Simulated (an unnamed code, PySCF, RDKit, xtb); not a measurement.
# [CH8AlN2]+: from the formula to a structure, part 3 of 3

Task: start from the formula [CH8AlN2]+ (charge +1), draw up candidate structures, narrow them down in stages, and characterise the one that lies lowest at 298.15 K.

xtb, the unnamed code and PySCF; isolated molecules.

### Step 18. One electron fewer at the same geometry (PBE0/def2-TZVPD)

input.yaml reads:

```yaml
crystal:
  periodic: [false, false, false]
  atoms:
    - {symbol: C, position_ang: [-0.527954, -1.466535, 2.228998]}
    - {symbol: Al, position_ang: [-2.063558, -0.672088, 1.405337]}
    - {symbol: "N", position_ang: [-3.805286, -0.772045, 1.480970]}
    - {symbol: "N", position_ang: [-1.604361, 0.703577, 0.022946]}
    - {symbol: H, position_ang: [0.117782, -1.981634, 1.497656]}
    - {symbol: H, position_ang: [0.099278, -0.721843, 2.747790]}
    - {symbol: H, position_ang: [-0.829466, -2.215541, 2.979225]}
    - {symbol: H, position_ang: [-4.290286, -1.406587, 2.114318]}
    - {symbol: H, position_ang: [-4.505181, -0.257475, 0.952323]}
    - {symbol: H, position_ang: [-2.423313, 1.133251, -0.424950]}
    - {symbol: H, position_ang: [-1.050829, 1.481957, 0.404854]}
    - {symbol: H, position_ang: [-1.031591, 0.322950, -0.742029]}
basis:
  gaussian:
    orbitals: def2-TZVPD
total_charge: 2
magnetization:
  spin_polarized: true
  initial_magnetization: 1
hamiltonian:
  xc: pbe0
```

Run with:

```console
$ dft run input.yaml --threads 2 --pin off --max-ram 4350MiB --events-out events.jsonl --progress --plain --runs-dir runs
```

What it wrote (excerpt; [...] marks lines left out):

```text
Warning: RAYON_NUM_THREADS=2 ignored (pool sized by the plan → 2); use --threads N
Functional definition: PBE0
  name "PBE0"
[...]
1234 factors; their error is unknown
[...]
mean field -10719.91795737 eV, -393.9497187120 hartree, gradient 7.7e-6 eV, S^2 0.753611; 3 other end points of the search recorded, 0 dependent functions left out
reference -10719.91799112 eV, -393.9497199522 hartree; 20, 19 occupied and 206, 207 virtual orbitals, 1234 factors
Total energy: -10719.91799112 eV, -393.9497199522 hartree
```

Wall time 13 s (2 threads of Intel Xeon 6975P-C (Granite Rapids), shared host); peak memory 0.91 GiB.

Difference from the parent: 14.47 eV.

### Step 19. One electron more at the same geometry (PBE0/def2-TZVPD)

Edit input.yaml of step 18 so:

```diff
@@ -6,3 +6,3 @@
     - {symbol: "N", position_ang: [-3.805286, -0.772045, 1.480970]}
-    - {symbol: "N", position_ang: [-1.604361, 0.703577, 0.022946]}
+    - {symbol: N, position_ang: [-1.604361, 0.703577, 0.022946]}
     - {symbol: H, position_ang: [0.117782, -1.981634, 1.497656]}
@@ -16,9 +16,5 @@
 basis:
-  gaussian:
-    orbitals: def2-TZVPD
-total_charge: 2
-magnetization:
-  spin_polarized: true
-  initial_magnetization: 1
-hamiltonian:
-  xc: pbe0
+  gaussian: {orbitals: def2-TZVPD}
+magnetization: {spin_polarized: true, initial_magnetization: 1}
+hamiltonian: {xc: pbe0}
+scf: {lower_state_search: "off"}
```

Run with:

```console
$ dft run input.yaml --threads 2 --pin off --max-ram 4350MiB --events-out events.jsonl --progress --plain --runs-dir runs
```

What it wrote (excerpt; [...] marks lines left out):

```text
Warning: RAYON_NUM_THREADS=2 ignored (pool sized by the plan → 2); use --threads N
[... 2 set-up lines as earlier in the session ...]
[...]
1234 factors; their error is unknown
[...]
mean field -10738.31924836 eV, -394.6259536830 hartree, gradient 6.1e-6 eV, S^2 0.751332; 0 other end points of the search recorded, 0 dependent functions left out
reference -10738.31930489 eV, -394.6259557605 hartree; 21, 20 occupied and 205, 206 virtual orbitals, 1234 factors
Total energy: -10738.31930489 eV, -394.6259557605 hartree
Checks for a lower state left out: stability, starts, cluster_reference, orbital_swaps, neighbouring_geometries, increment
```

Wall time 4.2 s (2 threads of Intel Xeon 6975P-C (Granite Rapids), shared host); peak memory 0.63 GiB.

Parent less the species with the added electron: 3.93 eV.

### Step 20. The triplet at the same geometry (PBE0/def2-TZVPD)

input.yaml reads:

```yaml
basis:
  gaussian:
    orbitals: def2-TZVPD
crystal:
  periodic: [false, false, false]
  atoms:
    - {symbol: C, position_ang: [-0.527954, -1.466535, 2.228998]}
    - {symbol: Al, position_ang: [-2.063558, -0.672088, 1.405337]}
    - {symbol: N, position_ang: [-3.805286, -0.772045, 1.480970]}
    - {symbol: "N", position_ang: [-1.604361, 0.703577, 0.022946]}
    - {symbol: H, position_ang: [0.117782, -1.981634, 1.497656]}
    - {symbol: H, position_ang: [0.099278, -0.721843, 2.747790]}
    - {symbol: H, position_ang: [-0.829466, -2.215541, 2.979225]}
    - {symbol: H, position_ang: [-4.290286, -1.406587, 2.114318]}
    - {symbol: H, position_ang: [-4.505181, -0.257475, 0.952323]}
    - {symbol: H, position_ang: [-2.423313, 1.133251, -0.424950]}
    - {symbol: H, position_ang: [-1.050829, 1.481957, 0.404854]}
    - {symbol: H, position_ang: [-1.031591, 0.322950, -0.742029]}
hamiltonian:
  xc: pbe0
total_charge: 1
magnetization:
  spin_polarized: true
  initial_magnetization: 2
```

Run with:

```console
$ dft run input.yaml --threads 2 --pin off --max-ram 4350MiB --events-out events.jsonl --progress --plain --runs-dir runs
```

What it wrote (excerpt; [...] marks lines left out):

```text
Warning: RAYON_NUM_THREADS=2 ignored (pool sized by the plan → 2); use --threads N
[... 2 set-up lines as earlier in the session ...]
[...]
1234 factors; their error is unknown
[...]
mean field -10728.87358567 eV, -394.2788319817 hartree, gradient 6.8e-6 eV, S^2 2.012791; 11 other end points of the search recorded, 0 dependent functions left out
reference -10728.87362689 eV, -394.2788334964 hartree; 21, 19 occupied and 205, 207 virtual orbitals, 1234 factors
Total energy: -10728.87362689 eV, -394.2788334964 hartree
```

It took 30 s on 2 threads of Intel Xeon 6975P-C (Granite Rapids), shared host; peak memory 0.94 GiB.

It lies 5.51 eV above the singlet.

### Step 21. What came out

The summary covers parts 1 to 3.

| quantity | value |
| --- | --- |
| lowest structure found | [CH3][Al]([NH2])[NH3+], singlet, Cs |
| next finalist | C[NH2+][AlH][NH2], singlet, 19.1 kcal/mol higher in G |
| share at equilibrium, among the finalists | 100.0 % |
| funnel | 77 starts, 52 minima at GFN2-xTB, 20 screening runs, 1 rescued, 6 relaxed, 3 ranked |
| harmonic wavenumbers, lowest and highest (r2SCAN-D4/def2-SVP) | 48 and 3649 cm⁻¹ |
| rotational constants, same geometry | 0.1909, 0.1576, 0.08901 cm⁻¹ |
| HOMO energy (PBE0/def2-TZVPD) | -12.10 eV |
| LUMO energy (PBE0/def2-TZVPD) | -5.27 eV |
| HOMO–LUMO gap (PBE0/def2-TZVPD) | 6.83 eV |
| lowest excitation (TD-PBE0/def2-SVPD) | 5.81 eV (f = 0.041) |
| strongest of the states computed, same level | 7.31 eV (f = 0.141) |
| lowest triplet excitation, same level, Tamm-Dancoff | 5.21 eV |
| vertical ionisation energy | 14.47 eV |
| vertical recombination energy (electron added) | 3.93 eV |
| vertical triplet less singlet | +5.51 eV |

The search ends on `[CH3][Al]([NH2])[NH3+]`. Among the finalists first place is clear (19.1 kcal/mol); structures outside the list aren't covered. r2SCAN-D4/def2-SVP, r2SCAN-D4/def2-SVP, relaxed, HF/def2-SVP and MP2/def2-SVP already put its bonding pattern lowest among the structures in one piece; GFN2-xTB favours the singlet C[NH2+][AlH][NH2]; HF/STO-3G favours the singlet C1[NH2+][AlH2-][NH2+]1 (c917a, not a finalist). 8 minima inside the window were never screened. Lowest found is not proven lowest: the search is finite, and each finalist counts with one conformer. Patterns outside the rules of the enumeration were met only by chance.
